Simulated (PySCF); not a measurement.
# Solver options tried on SiSe, part 2 of 3

PySCF 2.14.0; each run moves one setting of the base script, with the edits that it forces. The steps go on from the part before.

## 4. Level shift 1 hartree

Run 2 changes level shift: none → 1 hartree.

The input, input.py:

```python
from pyscf import gto, scf, mcscf

mol = gto.M(
    atom='Si 0 0 0; Se 0 0 2.23',
    basis='cc-pvdz',
    charge=0,
    spin=0,
    symmetry=True,
    verbose=4,
)
mf = scf.ROHF(mol)
mf.level_shift = 1.0
mf.kernel()
mc = mcscf.CASCI(mf, 6, 8)
mc.kernel()
mc.analyze()
mf.dip_moment()
print('orbital energies (hartree):', mf.mo_energy[..., max(0, mol.nelec[1]-3):mol.nelec[0]+3].round(4))
```

Launch:

```
OMP_NUM_THREADS=1 python input.py
```

Log:

```text
[... 7 set-up lines left out, the same as in an earlier log ...]
[INPUT] symmetry True subgroup None
[... 6 set-up lines left out, the same as in an earlier log ...]
point group symmetry = Coov
symmetry origin: [0.         0.         2.98497989]
symmetry axis x: [1. 0. 0.]
symmetry axis y: [0. 1. 0.]
symmetry axis z: [0. 0. 1.]
num. orbitals of irrep A1 = 19
num. orbitals of irrep E1x = 10
num. orbitals of irrep E1y = 10
num. orbitals of irrep E2x = 3
num. orbitals of irrep E2y = 3
[... 6 set-up lines left out, the same as in an earlier log ...]
******** <class 'pyscf.scf.hf_symm.SymAdaptedROHF'> ********
method = SymAdaptedROHF
[... 2 set-up lines left out, the same as in an earlier log ...]
level_shift factor = 1.0
[... 10 set-up lines left out, the same as in an earlier log ...]
Freeze 0 electrons in irreps []
    48 free electrons in irreps A1 E1x E1y E2x E2y
[... 1 set-up line left out, the same as in an earlier log ...]
init E= -2687.69656545289
HOMO (A1) = 0.173038400380192  LUMO (E1y) = 0.670269518841819
cycle= 1 E= -2688.62044067245  delta_E= -0.924  |g|= 0.495  |ddm|= 0.828
HOMO (E1y) = -0.272506491377005  LUMO (E1y) = 0.936185492858121
cycle= 2 E= -2688.71997245644  delta_E= -0.0995  |g|= 0.205  |ddm|= 0.293
HOMO (E1y) = -0.330205840820075  LUMO (E1y) = 0.990239148391377
cycle= 3 E= -2688.73712345386  delta_E= -0.0172  |g|= 0.12  |ddm|= 0.106
HOMO (E1y) = -0.335713528773726  LUMO (E1y) = 1.0036878090515
cycle= 4 E= -2688.74321796992  delta_E= -0.00609  |g|= 0.0779  |ddm|= 0.0685
HOMO (E1y) = -0.339305758874471  LUMO (E1y) = 1.00554996438559
cycle= 5 E= -2688.74594408132  delta_E= -0.00273  |g|= 0.0517  |ddm|= 0.0511
HOMO (E1y) = -0.340593785298762  LUMO (E1y) = 1.00614665199258
cycle= 6 E= -2688.74716121598  delta_E= -0.00122  |g|= 0.0351  |ddm|= 0.0358
HOMO (E1y) = -0.342931933272987  LUMO (E1y) = 1.00585097314013
cycle= 7 E= -2688.74770100273  delta_E= -0.00054  |g|= 0.025  |ddm|= 0.0229
HOMO (E1y) = -0.342948921244283  LUMO (E1y) = 1.00606773263703
cycle= 8 E= -2688.74796624169  delta_E= -0.000265  |g|= 0.018  |ddm|= 0.0147
HOMO (E1y) = -0.343513502712649  LUMO (E1y) = 1.00600865107858
cycle= 9 E= -2688.74809953274  delta_E= -0.000133  |g|= 0.0136  |ddm|= 0.00947
HOMO (E1y) = -0.343647834799765  LUMO (E1y) = 1.00605043664724
cycle= 10 E= -2688.74817287103  delta_E= -7.33e-05  |g|= 0.0103  |ddm|= 0.00642
HOMO (E1y) = -0.343459656284359  LUMO (E1y) = 1.00616115065345
cycle= 11 E= -2688.74821381961  delta_E= -4.09e-05  |g|= 0.00802  |ddm|= 0.00459
HOMO (E1y) = -0.343472186203366  LUMO (E1y) = 1.00616925205723
cycle= 12 E= -2688.74823722767  delta_E= -2.34e-05  |g|= 0.00614  |ddm|= 0.00331
HOMO (E1y) = -0.343522820368333  LUMO (E1y) = 1.0061646210833
cycle= 13 E= -2688.74825016165  delta_E= -1.29e-05  |g|= 0.00467  |ddm|= 0.00235
HOMO (E1y) = -0.343539931677497  LUMO (E1y) = 1.00616190227228
cycle= 14 E= -2688.74825746241  delta_E= -7.3e-06  |g|= 0.00352  |ddm|= 0.00173
HOMO (E1y) = -0.343537962289949  LUMO (E1y) = 1.00616868333055
cycle= 15 E= -2688.74826150672  delta_E= -4.04e-06  |g|= 0.00264  |ddm|= 0.00126
HOMO (E1y) = -0.343537395472293  LUMO (E1y) = 1.00616723892907
cycle= 16 E= -2688.74826373719  delta_E= -2.23e-06  |g|= 0.00196  |ddm|= 0.000906
HOMO (E1y) = -0.34353425477932  LUMO (E1y) = 1.00617210146634
cycle= 17 E= -2688.74826495945  delta_E= -1.22e-06  |g|= 0.00145  |ddm|= 0.000654
HOMO (E1y) = -0.343534293910188  LUMO (E1y) = 1.00617303188526
cycle= 18 E= -2688.74826562761  delta_E= -6.68e-07  |g|= 0.00107  |ddm|= 0.000478
HOMO (E1y) = -0.343533746423988  LUMO (E1y) = 1.00617525351146
cycle= 19 E= -2688.74826599142  delta_E= -3.64e-07  |g|= 0.000793  |ddm|= 0.00035
HOMO (E1y) = -0.343534095468137  LUMO (E1y) = 1.00617501285373
cycle= 20 E= -2688.74826619026  delta_E= -1.99e-07  |g|= 0.000585  |ddm|= 0.000257
HOMO (E1y) = -0.343533721381472  LUMO (E1y) = 1.00617522483591
cycle= 21 E= -2688.74826629875  delta_E= -1.08e-07  |g|= 0.000432  |ddm|= 0.00019
HOMO (E1y) = -0.343533914875621  LUMO (E1y) = 1.00617519515617
cycle= 22 E= -2688.74826635789  delta_E= -5.91e-08  |g|= 0.000319  |ddm|= 0.00014
HOMO (E1y) = -0.343533689160026  LUMO (E1y) = 1.00617540971426
cycle= 23 E= -2688.74826639021  delta_E= -3.23e-08  |g|= 0.000235  |ddm|= 0.000104
HOMO (E1y) = -0.34353387052646  LUMO (E1y) = 1.00617538094585
cycle= 24 E= -2688.74826640792  delta_E= -1.77e-08  |g|= 0.000175  |ddm|= 7.7e-05
HOMO (E1y) = -0.343533788597409  LUMO (E1y) = 1.00617544100394
cycle= 25 E= -2688.74826641765  delta_E= -9.74e-09  |g|= 0.000129  |ddm|= 5.73e-05
HOMO (E1y) = -0.343533886823276  LUMO (E1y) = 1.00617541923341
cycle= 26 E= -2688.74826642301  delta_E= -5.36e-09  |g|= 9.62e-05  |ddm|= 4.27e-05
HOMO (E1y) = -0.343533878255969  LUMO (E1y) = 1.00617542114576
cycle= 27 E= -2688.74826642596  delta_E= -2.96e-09  |g|= 7.15e-05  |ddm|= 3.18e-05
HOMO (E1y) = -0.343533844716683  LUMO (E1y) = 1.00617542674224
cycle= 28 E= -2688.74826642759  delta_E= -1.63e-09  |g|= 5.31e-05  |ddm|= 2.36e-05
HOMO (E1y) = -0.343533844049459  LUMO (E1y) = 1.00617541364203
cycle= 29 E= -2688.74826642849  delta_E= -8.97e-10  |g|= 3.95e-05  |ddm|= 1.76e-05
HOMO (E1y) = -0.343533850070584  LUMO (E1y) = 1.00617538767759
cycle= 30 E= -2688.74826642899  delta_E= -4.98e-10  |g|= 2.93e-05  |ddm|= 1.3e-05
HOMO (E1y) = -0.343529076075338  LUMO (E1y) = 0.00617285097964315
Extra cycle  E= -2688.74826642926  delta_E= -2.74e-10  |g|= 2.93e-05  |ddm|= 5.08e-05
converged SCF energy = -2688.74826642926
Symmetries of active orbitals: A1 A1 E1x E1y E1x E1y
Active space CI wfn symmetry = A1

******** <class 'pyscf.mcscf.casci_symm.SymAdaptedCASCI'> ********
CAS (4e+4e, 6o), ncore = 20, nvir = 19
natorb = False
canonicalization = True
sorting_mo_energy = False
******** <class 'pyscf.fci.direct_spin1_symm.FCISolver'> ********
max. cycles = 200
conv_tol = 1e-08
davidson only = False
linear dependence = 1e-12
level shift = 0.001
max iter space = 12
nroots = 1
pspace_size = 400
spin = None
Input CI wfn symmetry = A1
Density matrix diagonal elements [1.98245799 1.98513649 1.94129095 1.94129095 0.07491181 0.07491181]
CASCI converged
CASCI E = -2688.78343466740  E(CI) = -11.3797738029934  S^2 = 0.0000000
Natural occ [1.99882184 1.96877265 1.94239068 1.94239068 0.07381208 0.07381208]
Natural orbital (expansion on meta-Lowdin AOs) in CAS space
               #1        #2        #3        #4        #5
0 Si 1s          0.00001  -0.00012  -0.00000   0.00000  -0.00000
0 Si 2s          0.00593   0.01388  -0.00000  -0.00000   0.00000
0 Si 3s          0.26111   0.83159  -0.00000  -0.00000  -0.00000
0 Si 4s         -0.05496   0.02556  -0.00000   0.00000   0.00000
0 Si 2px         0.00000   0.00000  -0.00084  -0.00000  -0.00100
0 Si 2py         0.00000   0.00000  -0.00000  -0.00084   0.00000
0 Si 2pz        -0.00057  -0.00028   0.00000  -0.00000   0.00000
0 Si 3px        -0.00000   0.00000   0.47129  -0.00000   0.86648
0 Si 3py         0.00000  -0.00000   0.00000   0.47129   0.00000
0 Si 3pz         0.37519  -0.51733  -0.00000   0.00000  -0.00000
0 Si 4px         0.00000   0.00000   0.01568   0.00000   0.15802
0 Si 4py         0.00000  -0.00000   0.00000   0.01568   0.00000
0 Si 4pz        -0.04786   0.01575  -0.00000   0.00000   0.00000
0 Si 3dxy       -0.00000  -0.00000  -0.00000   0.00000   0.00000
0 Si 3dyz        0.00000  -0.00000   0.00000   0.07469   0.00000
0 Si 3dz^2       0.05959  -0.03077  -0.00000   0.00000   0.00000
0 Si 3dxz        0.00000   0.00000   0.07469   0.00000  -0.04025
0 Si 3dx2-y2    -0.00000  -0.00000  -0.00000   0.00000   0.00000
1 Se 1s          0.00037   0.00030  -0.00000  -0.00000   0.00000
1 Se 2s         -0.00156  -0.00131   0.00000  -0.00000  -0.00000
1 Se 3s         -0.00126  -0.00014  -0.00000   0.00000   0.00000
1 Se 4s         -0.36196  -0.16959   0.00000  -0.00000  -0.00000
1 Se 5s         -0.03893   0.00945   0.00000  -0.00000  -0.00000
1 Se 2px        -0.00000   0.00000   0.00088  -0.00000  -0.00063
1 Se 2py         0.00000   0.00000  -0.00000   0.00088  -0.00000
1 Se 2pz        -0.00089   0.00038  -0.00000  -0.00000   0.00000
1 Se 3px         0.00000   0.00000  -0.00398   0.00000   0.00205
1 Se 3py        -0.00000   0.00000   0.00000  -0.00398  -0.00000
1 Se 3pz         0.00413  -0.00081  -0.00000   0.00000   0.00000
1 Se 4px        -0.00000  -0.00000   0.87691  -0.00000  -0.46606
1 Se 4py         0.00000   0.00000  -0.00000   0.87691  -0.00000
1 Se 4pz        -0.80316   0.09920   0.00000  -0.00000   0.00000
1 Se 5px         0.00000  -0.00000   0.01529   0.00000  -0.06472
1 Se 5py        -0.00000   0.00000  -0.00000   0.01529  -0.00000
1 Se 5pz         0.03204   0.00203  -0.00000   0.00000  -0.00000
1 Se 3dxy        0.00000  -0.00000   0.00000   0.00000   0.00000
1 Se 3dyz        0.00000   0.00000  -0.00000   0.00073   0.00000
1 Se 3dz^2      -0.00231  -0.00004   0.00000   0.00000  -0.00000
1 Se 3dxz        0.00000   0.00000   0.00073   0.00000   0.00143
1 Se 3dx2-y2     0.00000   0.00000  -0.00000   0.00000   0.00000
1 Se 4dxy       -0.00000   0.00000   0.00000  -0.00000  -0.00000
1 Se 4dyz        0.00000  -0.00000  -0.00000  -0.05319   0.00000
1 Se 4dz^2       0.05919  -0.00896   0.00000  -0.00000   0.00000
1 Se 4dxz       -0.00000   0.00000  -0.05319  -0.00000  -0.03474
1 Se 4dx2-y2    -0.00000  -0.00000   0.00000   0.00000  -0.00000
               #6
0 Si 1s          0.00000
0 Si 2s          0.00000
0 Si 3s         -0.00000
0 Si 4s          0.00000
0 Si 2px        -0.00000
0 Si 2py        -0.00100
0 Si 2pz        -0.00000
0 Si 3px         0.00000
0 Si 3py         0.86648
0 Si 3pz         0.00000
0 Si 4px         0.00000
0 Si 4py         0.15802
0 Si 4pz         0.00000
0 Si 3dxy        0.00000
0 Si 3dyz       -0.04025
0 Si 3dz^2       0.00000
0 Si 3dxz        0.00000
0 Si 3dx2-y2    -0.00000
1 Se 1s         -0.00000
1 Se 2s         -0.00000
1 Se 3s          0.00000
1 Se 4s         -0.00000
1 Se 5s         -0.00000
1 Se 2px        -0.00000
1 Se 2py        -0.00063
1 Se 2pz        -0.00000
1 Se 3px        -0.00000
1 Se 3py         0.00205
1 Se 3pz        -0.00000
1 Se 4px        -0.00000
1 Se 4py        -0.46606
1 Se 4pz        -0.00000
1 Se 5px        -0.00000
1 Se 5py        -0.06472
1 Se 5pz         0.00000
1 Se 3dxy       -0.00000
1 Se 3dyz        0.00143
1 Se 3dz^2       0.00000
1 Se 3dxz       -0.00000
1 Se 3dx2-y2    -0.00000
1 Se 4dxy       -0.00000
1 Se 4dyz       -0.03474
1 Se 4dz^2      -0.00000
1 Se 4dxz        0.00000
1 Se 4dx2-y2     0.00000
<mo_coeff-mcscf|mo_coeff-hf>  1      1        1.00000000
<mo_coeff-mcscf|mo_coeff-hf>  2      2        1.00000000
<mo_coeff-mcscf|mo_coeff-hf>  3      3        1.00000000
<mo_coeff-mcscf|mo_coeff-hf>  4      4        1.00000000
<mo_coeff-mcscf|mo_coeff-hf>  5      5        1.00000000
<mo_coeff-mcscf|mo_coeff-hf>  6      6        1.00000000
<mo_coeff-mcscf|mo_coeff-hf>  7      7        0.99999993
<mo_coeff-mcscf|mo_coeff-hf>  8      8        0.99999993
<mo_coeff-mcscf|mo_coeff-hf>  9      9        0.99999999
<mo_coeff-mcscf|mo_coeff-hf>  10     10       0.99999999
<mo_coeff-mcscf|mo_coeff-hf>  11     11       0.99999966
<mo_coeff-mcscf|mo_coeff-hf>  12     12       1.00000000
<mo_coeff-mcscf|mo_coeff-hf>  13     13       1.00000000
<mo_coeff-mcscf|mo_coeff-hf>  14     14       0.99999966
<mo_coeff-mcscf|mo_coeff-hf>  15     15       0.99999993
<mo_coeff-mcscf|mo_coeff-hf>  16     16       0.99999999
<mo_coeff-mcscf|mo_coeff-hf>  17     17       0.99999999
<mo_coeff-mcscf|mo_coeff-hf>  18     18       1.00000000
<mo_coeff-mcscf|mo_coeff-hf>  19     19       1.00000000
<mo_coeff-mcscf|mo_coeff-hf>  20     20       0.99999993
<mo_coeff-mcscf|mo_coeff-hf>  21     21       1.00000000
<mo_coeff-mcscf|mo_coeff-hf>  22     22       1.00000000
<mo_coeff-mcscf|mo_coeff-hf>  23     23       1.00000000
<mo_coeff-mcscf|mo_coeff-hf>  24     24       1.00000000
<mo_coeff-mcscf|mo_coeff-hf>  25     25       1.00000000
<mo_coeff-mcscf|mo_coeff-hf>  26     26       1.00000000
<mo_coeff-mcscf|mo_coeff-hf>  27     27       0.99954727
<mo_coeff-mcscf|mo_coeff-hf>  28     28       0.99423161
<mo_coeff-mcscf|mo_coeff-hf>  29     29       0.99307084
<mo_coeff-mcscf|mo_coeff-hf>  30     30       0.99646033
<mo_coeff-mcscf|mo_coeff-hf>  31     31       0.99646033
<mo_coeff-mcscf|mo_coeff-hf>  32     32       0.99628818
<mo_coeff-mcscf|mo_coeff-hf>  33     33       0.99628818
<mo_coeff-mcscf|mo_coeff-hf>  34     34       0.99944166
<mo_coeff-mcscf|mo_coeff-hf>  35     35       0.99944166
<mo_coeff-mcscf|mo_coeff-hf>  36     36       0.99690062
<mo_coeff-mcscf|mo_coeff-hf>  37     37       0.99981390
<mo_coeff-mcscf|mo_coeff-hf>  38     38       0.99981390
<mo_coeff-mcscf|mo_coeff-hf>  39     39       0.99807486
<mo_coeff-mcscf|mo_coeff-hf>  40     40       0.99944166
<mo_coeff-mcscf|mo_coeff-hf>  41     41       0.99944166
<mo_coeff-mcscf|mo_coeff-hf>  42     42       0.99860454
<mo_coeff-mcscf|mo_coeff-hf>  43     43       0.99939701
<mo_coeff-mcscf|mo_coeff-hf>  44     44       0.99939701
<mo_coeff-mcscf|mo_coeff-hf>  45     45       0.99970110
** Largest CI components **
  [alpha occ-orbitals] [beta occ-orbitals]            CI coefficient
  [0 1 2 3]            [0 1 2 3]                      -0.961299409518
  [0 1 3 4]            [0 1 3 4]                       0.110618583213
  [0 1 2 5]            [0 1 2 5]                       0.110618583213
 ** Mulliken pop on meta-lowdin orthogonal AOs  **
 ** Mulliken pop  **
pop of  0 Si 1s           2.00000
pop of  0 Si 2s           1.99996
pop of  0 Si 3s           1.78077
pop of  0 Si 4s           0.00763
pop of  0 Si 2px          2.00000
pop of  0 Si 2py          2.00000
pop of  0 Si 2pz          2.00000
pop of  0 Si 3px          0.48687
pop of  0 Si 3py          0.48687
pop of  0 Si 3pz          0.97819
pop of  0 Si 4px          0.00232
pop of  0 Si 4py          0.00232
pop of  0 Si 4pz          0.00642
pop of  0 Si 3dxy         0.00000
pop of  0 Si 3dyz         0.01097
pop of  0 Si 3dz^2        0.01252
pop of  0 Si 3dxz         0.01097
pop of  0 Si 3dx2-y2      0.00000
pop of  1 Se 1s           2.00000
pop of  1 Se 2s           1.99998
pop of  1 Se 3s           1.99983
pop of  1 Se 4s           1.82711
pop of  1 Se 5s           0.00353
pop of  1 Se 2px          2.00000
pop of  1 Se 2py          2.00000
pop of  1 Se 2pz          2.00000
pop of  1 Se 3px          1.99997
pop of  1 Se 3py          1.99997
pop of  1 Se 3pz          1.99996
pop of  1 Se 4px          1.50973
pop of  1 Se 4py          1.50973
pop of  1 Se 4pz          1.34020
pop of  1 Se 5px          0.00079
pop of  1 Se 5py          0.00079
pop of  1 Se 5pz          0.00276
pop of  1 Se 3dxy         1.99997
pop of  1 Se 3dyz         1.99995
pop of  1 Se 3dz^2        1.99991
pop of  1 Se 3dxz         1.99995
pop of  1 Se 3dx2-y2      1.99997
pop of  1 Se 4dxy         0.00003
pop of  1 Se 4dyz         0.00561
pop of  1 Se 4dz^2        0.00881
pop of  1 Se 4dxz         0.00561
pop of  1 Se 4dx2-y2      0.00003
 ** Mulliken atomic charges  **
charge of    0Si =      0.21419
charge of    1Se =     -0.21419
Mulliken spin population analysis on meta-Lowdin AOs:
 ** Mulliken pop on meta-lowdin orthogonal AOs  **
 ** Mulliken pop  **
pop of  0 Si 1s           0.00000
pop of  0 Si 2s           0.00000
pop of  0 Si 3s          -0.00000
pop of  0 Si 4s          -0.00000
pop of  0 Si 2px          0.00000
pop of  0 Si 2py         -0.00000
pop of  0 Si 2pz          0.00000
pop of  0 Si 3px         -0.00000
pop of  0 Si 3py          0.00000
pop of  0 Si 3pz         -0.00000
pop of  0 Si 4px         -0.00000
pop of  0 Si 4py          0.00000
pop of  0 Si 4pz         -0.00000
pop of  0 Si 3dxy         0.00000
pop of  0 Si 3dyz        -0.00000
pop of  0 Si 3dz^2       -0.00000
pop of  0 Si 3dxz         0.00000
pop of  0 Si 3dx2-y2      0.00000
pop of  1 Se 1s           0.00000
pop of  1 Se 2s           0.00000
pop of  1 Se 3s           0.00000
pop of  1 Se 4s           0.00000
pop of  1 Se 5s           0.00000
pop of  1 Se 2px          0.00000
pop of  1 Se 2py         -0.00000
pop of  1 Se 2pz         -0.00000
pop of  1 Se 3px          0.00000
pop of  1 Se 3py         -0.00000
pop of  1 Se 3pz         -0.00000
pop of  1 Se 4px          0.00000
pop of  1 Se 4py         -0.00000
pop of  1 Se 4pz          0.00000
pop of  1 Se 5px          0.00000
pop of  1 Se 5py         -0.00000
pop of  1 Se 5pz          0.00000
pop of  1 Se 3dxy         0.00000
pop of  1 Se 3dyz        -0.00000
pop of  1 Se 3dz^2        0.00000
pop of  1 Se 3dxz         0.00000
pop of  1 Se 3dx2-y2      0.00000
pop of  1 Se 4dxy         0.00000
pop of  1 Se 4dyz         0.00000
pop of  1 Se 4dz^2        0.00000
pop of  1 Se 4dxz        -0.00000
pop of  1 Se 4dx2-y2      0.00000
 ** Mulliken atomic charges  **
charge of    0Si =     14.00000
charge of    1Se =     34.00000
spop of 0 Si 1s         0.00000
spop of 0 Si 2s         0.00000
spop of 0 Si 3s        -0.00000
spop of 0 Si 4s        -0.00000
spop of 0 Si 2px        0.00000
spop of 0 Si 2py       -0.00000
spop of 0 Si 2pz        0.00000
spop of 0 Si 3px       -0.00000
spop of 0 Si 3py        0.00000
spop of 0 Si 3pz       -0.00000
spop of 0 Si 4px       -0.00000
spop of 0 Si 4py        0.00000
spop of 0 Si 4pz       -0.00000
spop of 0 Si 3dxy       0.00000
spop of 0 Si 3dyz      -0.00000
spop of 0 Si 3dz^2     -0.00000
spop of 0 Si 3dxz       0.00000
spop of 0 Si 3dx2-y2    0.00000
spop of 1 Se 1s         0.00000
spop of 1 Se 2s         0.00000
spop of 1 Se 3s         0.00000
spop of 1 Se 4s         0.00000
spop of 1 Se 5s         0.00000
spop of 1 Se 2px        0.00000
spop of 1 Se 2py       -0.00000
spop of 1 Se 2pz       -0.00000
spop of 1 Se 3px        0.00000
spop of 1 Se 3py       -0.00000
spop of 1 Se 3pz       -0.00000
spop of 1 Se 4px        0.00000
spop of 1 Se 4py       -0.00000
spop of 1 Se 4pz        0.00000
spop of 1 Se 5px        0.00000
spop of 1 Se 5py       -0.00000
spop of 1 Se 5pz        0.00000
spop of 1 Se 3dxy       0.00000
spop of 1 Se 3dyz      -0.00000
spop of 1 Se 3dz^2      0.00000
spop of 1 Se 3dxz       0.00000
spop of 1 Se 3dx2-y2    0.00000
spop of 1 Se 4dxy       0.00000
spop of 1 Se 4dyz       0.00000
spop of 1 Se 4dz^2      0.00000
spop of 1 Se 4dxz      -0.00000
spop of 1 Se 4dx2-y2    0.00000
Mulliken atomic spins:
spin of  0Si =     -0.00000
spin of  1Se =      0.00000
Dipole moment(X, Y, Z, Debye):  0.00000,  0.00000, -2.85107
orbital energies (hartree): [-0.372  -0.3435 -0.3435  0.0062  0.0062  0.141 ]
```

It took 1.2 s on 1 thread of Arm Neoverse V2, shared host.

Result: E(SCF) = -2688.748266 Eh (no change), 30 cycles, E(CAS) − E(SCF) = -0.03517 Eh, μ = 2.85 D (of the SCF density).

Natural occupations of the active orbitals: 2.00, 1.97, 1.94, 1.94, 0.07, 0.07. All lie within 0.1 of a whole number.

## 5. Smearing width 0.01 hartree

Run 3 changes smearing width: none → 0.01 hartree; step after the SCF: casci → none.

The input, input.py:

```python
from pyscf import gto, scf

mol = gto.M(
    atom='Si 0 0 0; Se 0 0 2.23',
    basis='cc-pvdz',
    charge=0,
    spin=0,
    symmetry=True,
    verbose=4,
)
mf = scf.ROHF(mol)
mf = scf.addons.smearing_(mf, sigma=0.01, method='fermi')
mf.kernel()
mf.dip_moment()
print('orbital energies (hartree):', mf.mo_energy[..., max(0, mol.nelec[1]-3):mol.nelec[0]+3].round(4))
```

Launch:

```
OMP_NUM_THREADS=1 python input.py
```

Log:

```text
[... 30 set-up lines left out, the same as in an earlier log ...]
******** <class 'pyscf.scf.smearing.SmearingSymAdaptedRHF'> ********
method = SmearingSymAdaptedRHF
[... 15 set-up lines left out, the same as in an earlier log ...]
Initial guess from minao.
init E= -2687.69656545289
    sigma = 0.01  Optimized mu = -0.154531748827  entropy = 0.000707694077305
    Total E(T) = -2688.66116698898  Free energy = -2688.66117406592  E0 = -2688.66117052745
cycle= 1 E= -2688.66116698898  delta_E= -0.965  |g|= 0.404  |ddm|= 1.27
    sigma = 0.01  Optimized mu = -0.165368352235  entropy = 0.000311239183345
    Total E(T) = -2688.66880244944  Free energy = -2688.66880556183  E0 = -2688.66880400563
cycle= 2 E= -2688.66880244944  delta_E= -0.00764  |g|= 0.479  |ddm|= 1.05
    sigma = 0.01  Optimized mu = -0.170250419735  entropy = 7.35838895958e-06
    Total E(T) = -2688.74757334087  Free energy = -2688.74757341445  E0 = -2688.74757337766
cycle= 3 E= -2688.74757334087  delta_E= -0.0788  |g|= 0.0206  |ddm|= 0.483
    sigma = 0.01  Optimized mu = -0.16773550423  entropy = 3.56073427856e-06
    Total E(T) = -2688.74820367306  Free energy = -2688.74820370867  E0 = -2688.74820369087
cycle= 4 E= -2688.74820367306  delta_E= -0.00063  |g|= 0.00869  |ddm|= 0.0695
    sigma = 0.01  Optimized mu = -0.168725704552  entropy = 3.63791389656e-06
    Total E(T) = -2688.74825592343  Free energy = -2688.74825595981  E0 = -2688.74825594162
cycle= 5 E= -2688.74825592343  delta_E= -5.23e-05  |g|= 0.00289  |ddm|= 0.0182
    sigma = 0.01  Optimized mu = -0.168482186421  entropy = 3.80624141303e-06
    Total E(T) = -2688.74826347983  Free energy = -2688.7482635179  E0 = -2688.74826349887
cycle= 6 E= -2688.74826347983  delta_E= -7.56e-06  |g|= 0.00114  |ddm|= 0.00661
    sigma = 0.01  Optimized mu = -0.168574577934  entropy = 3.82551223461e-06
    Total E(T) = -2688.74826620564  Free energy = -2688.7482662439  E0 = -2688.74826622477
cycle= 7 E= -2688.74826620564  delta_E= -2.73e-06  |g|= 0.000178  |ddm|= 0.00541
    sigma = 0.01  Optimized mu = -0.168537317901  entropy = 3.83196926923e-06
    Total E(T) = -2688.74826639279  Free energy = -2688.74826643111  E0 = -2688.74826641195
cycle= 8 E= -2688.74826639279  delta_E= -1.87e-07  |g|= 2.78e-05  |ddm|= 0.00177
    sigma = 0.01  Optimized mu = -0.168535174824  entropy = 3.8306134644e-06
    Total E(T) = -2688.74826639333  Free energy = -2688.74826643164  E0 = -2688.74826641248
cycle= 9 E= -2688.74826639333  delta_E= -5.38e-10  |g|= 5.02e-06  |ddm|= 6e-05
    sigma = 0.01  Optimized mu = -0.168535833159  entropy = 3.83035859212e-06
    Total E(T) = -2688.74826639335  Free energy = -2688.74826643166  E0 = -2688.74826641251
Extra cycle  E= -2688.74826639335  delta_E= -2.27e-11  |g|= 2.29e-06  |ddm|= 1.36e-05
converged SCF energy = -2688.74826639335
Dipole moment(X, Y, Z, Debye):  0.00000,  0.00000, -2.85144
orbital energies (hartree): [-0.372  -0.3435 -0.3435  0.0062  0.0062  0.141 ]
```

Run time: 0.81 s. Hardware: 1 thread of Arm Neoverse V2, shared host.

Outcome: E(SCF) = -2688.748266 Eh (no change), 9 cycles, μ = 2.85 D.

The energy is that at the smeared occupations, without the entropy term.

(Continued in part 3 of 3.)
